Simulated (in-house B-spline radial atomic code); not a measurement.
# No²⁺: a fraction of an electron moved 5d → 6f, part 2 of 2

How does the BP86 energy of No²⁺ change when part of an electron is moved 5d → 6f?

Calculated with an in-house B-spline radial atomic code; scalar-relativistic (X2C) BP86, spin-polarised. How does the BP86 energy of No²⁺ change when part of an electron is moved 5d → 6f?

## Step 7: 0.625 electron moved 5d → 6f

Input settings:

```ini
Z = 102
electrons = 100.0
configuration = [Xe] 4f14 5d9.375 5f14 6s2 6p6 6f0.625
hamiltonian = x2c
method = b88,p86
spin_polarised = True
nucleus = fermi
rms_radius = 5.8989240695087215
mass_number = 259
atomic_mass = 259.100998364
speed_of_light = 137.035999084
```

From the record:

```text
status: converged
scf [iteration, energy, orbital gradient]:
  - [1, -36596.810835, 2.21]
  - [2, -36599.7064511, 0.255]
  - [3, -36600.0631055, 0.0847]
  - [4, -36600.0920861, 0.0343]
  - [5, -36600.0894426, 0.0145]
  - [6, -36600.0890495, 0.0132]
  - [7, -36600.0957183, 0.00215]
  - [8, -36600.0958834, 5.62e-05]
  - [9, -36600.0958836, 4.8e-06]
  - [10, -36600.0958836, 9.64e-07]
energy [hartree]: {"total": -36600.0958836, "kinetic": 47883.2195029, "nuclear": -97318.8316406, "coulomb": 13432.812396, "xc": -597.296141898}
orbitals [hartree, bohr; first row names the columns]:
  - ["name", "occ", "eps", "<r>"]
  - ["1s up", 1.0, -5482.6721, 0.010607]
  - ["1s down", 1.0, -5482.672, 0.010607]
  - ["2s up", 1.0, -1068.1644, 0.047541]
  - ["2s down", 1.0, -1068.1579, 0.047541]
  - ["2p up", 3.0, -860.79802, 0.045874]
  - ["2p down", 3.0, -860.79231, 0.045874]
  - ["3s up", 1.0, -278.87504, 0.12526]
  - ["3s down", 1.0, -278.87187, 0.12526]
  - ["3p up", 3.0, -222.39166, 0.1313]
  - ["3p down", 3.0, -222.38829, 0.13129]
  - ["3d up", 5.0, -176.78627, 0.12148]
  - ["3d down", 5.0, -176.78106, 0.12148]
  - ["4s up", 1.0, -75.678364, 0.27005]
  - ["4s down", 1.0, -75.672378, 0.27005]
  - ["4p up", 3.0, -57.18866, 0.29392]
  - ["4p down", 3.0, -57.183339, 0.29392]
  - ["4d up", 5.0, -40.040196, 0.30567]
  - ["4d down", 5.0, -40.034041, 0.30566]
  - ["5s up", 1.0, -18.134575, 0.54604]
  - ["5s down", 1.0, -18.113139, 0.54595]
  - ["5p up", 3.0, -12.118112, 0.61729]
  - ["5p down", 3.0, -12.094392, 0.6173]
  - ["4f up", 7.0, -23.569196, 0.29482]
  - ["4f down", 7.0, -23.562784, 0.29479]
  - ["5d up", 5.0, -6.2314321, 0.71488]
  - ["5d down", 4.375, -6.2088174, 0.71525]
  - ["5f up", 7.0, -1.0395413, 1.0126]
  - ["5f down", 7.0, -1.0248421, 1.0169]
  - ["6s up", 1.0, -3.1261991, 1.1987]
  - ["6s down", 1.0, -3.1198775, 1.1999]
  - ["6p up", 3.0, -1.7273501, 1.5098]
  - ["6p down", 3.0, -1.7244954, 1.5111]
  - ["6f up", 0.625, -0.21603635, 6.3387]
sum_r [bohr^k]: {"-1": 1019.03, "1": 53.26133, "2": 76.17466}
energy_minus_base [hartree]: 3.6692673
```

Run time: 0.25 s. Hardware: 1 thread, shared host.

## Step 8: 0.75 electron moved 5d → 6f

Settings: those of step 7 with these lines changed.

```diff
@@ -2,3 +2,3 @@
 electrons = 100.0
-configuration = [Xe] 4f14 5d9.375 5f14 6s2 6p6 6f0.625
+configuration = [Xe] 4f14 5d9.25 5f14 6s2 6p6 6f0.75
 hamiltonian = x2c
```

From the record:

```text
status: converged
scf [iteration, energy, orbital gradient]:
  - [1, -36596.0421139, 2.21]
  - [2, -36598.9862896, 0.252]
  - [3, -36599.3164938, 0.0862]
  - [4, -36599.3410414, 0.0338]
  - [5, -36599.3417352, 0.0104]
  - [6, -36599.3413709, 0.00765]
  - [7, -36599.343479, 0.00209]
  - [8, -36599.3436333, 5.75e-05]
  - [9, -36599.3436335, 4.92e-06]
  - [10, -36599.3436335, 9.28e-07]
energy [hartree]: {"total": -36599.3436335, "kinetic": 47882.5160216, "nuclear": -97310.9827103, "coulomb": 13426.3129276, "xc": -597.189872477}
orbitals [hartree, bohr; first row names the columns]:
  - ["name", "occ", "eps", "<r>"]
  - ["1s up", 1.0, -5482.7501, 0.010607]
  - ["1s down", 1.0, -5482.7499, 0.010607]
  - ["2s up", 1.0, -1068.2428, 0.047541]
  - ["2s down", 1.0, -1068.2351, 0.04754]
  - ["2p up", 3.0, -860.87652, 0.045874]
  - ["2p down", 3.0, -860.86967, 0.045874]
  - ["3s up", 1.0, -278.94733, 0.12526]
  - ["3s down", 1.0, -278.94354, 0.12526]
  - ["3p up", 3.0, -222.46384, 0.13129]
  - ["3p down", 3.0, -222.4598, 0.13129]
  - ["3d up", 5.0, -176.85922, 0.12148]
  - ["3d down", 5.0, -176.85296, 0.12148]
  - ["4s up", 1.0, -75.749224, 0.27004]
  - ["4s down", 1.0, -75.742034, 0.27005]
  - ["4p up", 3.0, -57.259264, 0.29392]
  - ["4p down", 3.0, -57.252871, 0.29392]
  - ["4d up", 5.0, -40.110802, 0.30566]
  - ["4d down", 5.0, -40.103407, 0.30565]
  - ["5s up", 1.0, -18.202292, 0.54597]
  - ["5s down", 1.0, -18.17653, 0.54586]
  - ["5p up", 3.0, -12.184042, 0.61712]
  - ["5p down", 3.0, -12.15554, 0.61714]
  - ["4f up", 7.0, -23.639434, 0.29481]
  - ["4f down", 7.0, -23.631732, 0.29478]
  - ["5d up", 5.0, -6.2943509, 0.71441]
  - ["5d down", 4.25, -6.2671784, 0.71486]
  - ["5f up", 7.0, -1.0935735, 1.0062]
  - ["5f down", 7.0, -1.0758003, 1.0111]
  - ["6s up", 1.0, -3.1739033, 1.1964]
  - ["6s down", 1.0, -3.1662992, 1.1978]
  - ["6p up", 3.0, -1.7675558, 1.5037]
  - ["6p down", 3.0, -1.7640505, 1.5051]
  - ["6f up", 0.75, -0.22387536, 6.1314]
sum_r [bohr^k]: {"-1": 1018.953, "1": 53.67731, "2": 79.14388}
energy_minus_base [hartree]: 4.42151744
```

Wall time 0.25 s (1 thread, shared host).

## Step 9: 0.875 electron moved 5d → 6f

Settings: those of step 8 with these lines changed.

```diff
@@ -2,3 +2,3 @@
 electrons = 100.0
-configuration = [Xe] 4f14 5d9.25 5f14 6s2 6p6 6f0.75
+configuration = [Xe] 4f14 5d9.125 5f14 6s2 6p6 6f0.875
 hamiltonian = x2c
```

From the record:

```text
status: converged
scf [iteration, energy, orbital gradient]:
  - [1, -36595.2583627, 2.21]
  - [2, -36598.2385344, 0.249]
  - [3, -36598.5594902, 0.0876]
  - [4, -36598.5828222, 0.0333]
  - [5, -36598.5845912, 0.00822]
  - [6, -36598.5848472, 0.00305]
  - [7, -36598.5849683, 0.00154]
  - [8, -36598.5850519, 6.29e-05]
  - [9, -36598.5850521, 4.92e-06]
  - [10, -36598.5850521, 8.07e-07]
energy [hartree]: {"total": -36598.5850521, "kinetic": 47881.8075613, "nuclear": -97303.1510588, "coulomb": 13419.8419, "xc": -597.083454568}
orbitals [hartree, bohr; first row names the columns]:
  - ["name", "occ", "eps", "<r>"]
  - ["1s up", 1.0, -5482.8278, 0.010607]
  - ["1s down", 1.0, -5482.8277, 0.010607]
  - ["2s up", 1.0, -1068.3211, 0.047541]
  - ["2s down", 1.0, -1068.3121, 0.04754]
  - ["2p up", 3.0, -860.95489, 0.045874]
  - ["2p down", 3.0, -860.94688, 0.045874]
  - ["3s up", 1.0, -279.0195, 0.12526]
  - ["3s down", 1.0, -279.01507, 0.12526]
  - ["3p up", 3.0, -222.5359, 0.13129]
  - ["3p down", 3.0, -222.53117, 0.13129]
  - ["3d up", 5.0, -176.93203, 0.12148]
  - ["3d down", 5.0, -176.92473, 0.12148]
  - ["4s up", 1.0, -75.819932, 0.27004]
  - ["4s down", 1.0, -75.811534, 0.27005]
  - ["4p up", 3.0, -57.329711, 0.29392]
  - ["4p down", 3.0, -57.322244, 0.29391]
  - ["4d up", 5.0, -40.181251, 0.30566]
  - ["4d down", 5.0, -40.172612, 0.30564]
  - ["5s up", 1.0, -18.269809, 0.5459]
  - ["5s down", 1.0, -18.239705, 0.54577]
  - ["5p up", 3.0, -12.249749, 0.61696]
  - ["5p down", 3.0, -12.216447, 0.61698]
  - ["4f up", 7.0, -23.709518, 0.29481]
  - ["4f down", 7.0, -23.700521, 0.29477]
  - ["5d up", 5.0, -6.3570087, 0.71394]
  - ["5d down", 4.125, -6.325263, 0.71446]
  - ["5f up", 7.0, -1.1473347, 1.0]
  - ["5f down", 7.0, -1.1264422, 1.0055]
  - ["6s up", 1.0, -3.2211047, 1.1941]
  - ["6s down", 1.0, -3.212209, 1.1958]
  - ["6p up", 3.0, -1.8071874, 1.4977]
  - ["6p down", 3.0, -1.8030016, 1.4993]
  - ["6f up", 0.875, -0.23123568, 5.9438]
sum_r [bohr^k]: {"-1": 1018.877, "1": 54.06234, "2": 81.73078}
energy_minus_base [hartree]: 5.18009883
```

Wall time 0.25 s (1 thread, shared host).

## Step 10: 1 electron moved 5d → 6f

Settings: those of step 9 with these lines changed.

```diff
@@ -2,3 +2,3 @@
 electrons = 100.0
-configuration = [Xe] 4f14 5d9.125 5f14 6s2 6p6 6f0.875
+configuration = [Xe] 4f14 5d9 5f14 6s2 6p6 6f1
 hamiltonian = x2c
```

From the record:

```text
status: converged
scf [iteration, energy, orbital gradient]:
  - [1, -36594.4595311, 2.21]
  - [2, -36597.4666059, 0.246]
  - [3, -36597.7936396, 0.0888]
  - [4, -36597.8178273, 0.033]
  - [5, -36597.8196526, 0.00665]
  - [6, -36597.8199106, 0.00258]
  - [7, -36597.8199805, 0.00197]
  - [8, -36597.8201229, 4.14e-05]
  - [9, -36597.820123, 4.36e-06]
  - [10, -36597.820123, 6.58e-07]
energy [hartree]: {"total": -36597.820123, "kinetic": 47881.0939762, "nuclear": -97295.3363998, "coulomb": 13413.3992395, "xc": -596.976938909}
orbitals [hartree, bohr; first row names the columns]:
  - ["name", "occ", "eps", "<r>"]
  - ["1s up", 1.0, -5482.9055, 0.010607]
  - ["1s down", 1.0, -5482.9053, 0.010607]
  - ["2s up", 1.0, -1068.3993, 0.04754]
  - ["2s down", 1.0, -1068.3889, 0.04754]
  - ["2p up", 3.0, -861.03312, 0.045874]
  - ["2p down", 3.0, -861.02396, 0.045874]
  - ["3s up", 1.0, -279.09153, 0.12526]
  - ["3s down", 1.0, -279.08646, 0.12526]
  - ["3p up", 3.0, -222.60781, 0.13129]
  - ["3p down", 3.0, -222.60241, 0.13129]
  - ["3d up", 5.0, -177.00472, 0.12147]
  - ["3d down", 5.0, -176.99636, 0.12148]
  - ["4s up", 1.0, -75.890485, 0.27004]
  - ["4s down", 1.0, -75.880877, 0.27005]
  - ["4p up", 3.0, -57.400001, 0.29391]
  - ["4p down", 3.0, -57.391456, 0.29391]
  - ["4d up", 5.0, -40.25154, 0.30565]
  - ["4d down", 5.0, -40.241653, 0.30563]
  - ["5s up", 1.0, -18.337123, 0.54583]
  - ["5s down", 1.0, -18.30266, 0.54568]
  - ["5p up", 3.0, -12.315229, 0.61679]
  - ["5p down", 3.0, -12.277111, 0.61682]
  - ["4f up", 7.0, -23.779446, 0.2948]
  - ["4f down", 7.0, -23.76915, 0.29475]
  - ["5d up", 5.0, -6.4194049, 0.71346]
  - ["5d down", 4.0, -6.3830688, 0.71405]
  - ["5f up", 7.0, -1.2008283, 0.99409]
  - ["5f down", 7.0, -1.1767712, 1.0001]
  - ["6s up", 1.0, -3.2678123, 1.1918]
  - ["6s down", 1.0, -3.2576146, 1.1936]
  - ["6p up", 3.0, -1.8462628, 1.4918]
  - ["6p down", 3.0, -1.8413655, 1.4935]
  - ["6f up", 1.0, -0.2382158, 5.7722]
sum_r [bohr^k]: {"-1": 1018.8, "1": 54.42014, "2": 83.99611}
energy_minus_base [hartree]: 5.94502793
```

It took 0.25 s on 1 thread, shared host.

## Step 11: Energy against the fraction

The summary covers parts 1 to 2.

| fraction | energy change (eV) | less the straight line (eV) | level 5d down (eV) | level 6f up (eV) | sum of <r²> (bohr²) |
| --- | --- | --- | --- | --- | --- |
| 0 | 0.0000 | 0.0000 | -160.88 | empty | 51.120 |
| 0.125 | 19.6564 | -0.5651 | -162.52 | -4.732 | 58.266 |
| 0.25 | 39.4567 | -0.9864 | -164.14 | -5.101 | 64.004 |
| 0.375 | 59.4185 | -1.2462 | -165.75 | -5.394 | 68.746 |
| 0.5 | 79.5473 | -1.3389 | -167.35 | -5.648 | 72.747 |
| 0.625 | 99.8458 | -1.2619 | -168.95 | -5.879 | 76.175 |
| 0.75 | 120.3156 | -1.0137 | -170.54 | -6.092 | 79.144 |
| 0.875 | 140.9577 | -0.5932 | -172.12 | -6.292 | 81.731 |
| 1 | 161.7725 | 0.0000 | -173.69 | -6.482 | 83.996 |

**Reading.** From fraction 0 to 1 the energy changes by 161.772 eV. It sags under the straight line by up to 1.34 eV (at 0.5). Slater's transition state, the slope from the orbital energies at fraction 0.5 (Janak's theorem), gives 161.707 eV for the whole step.
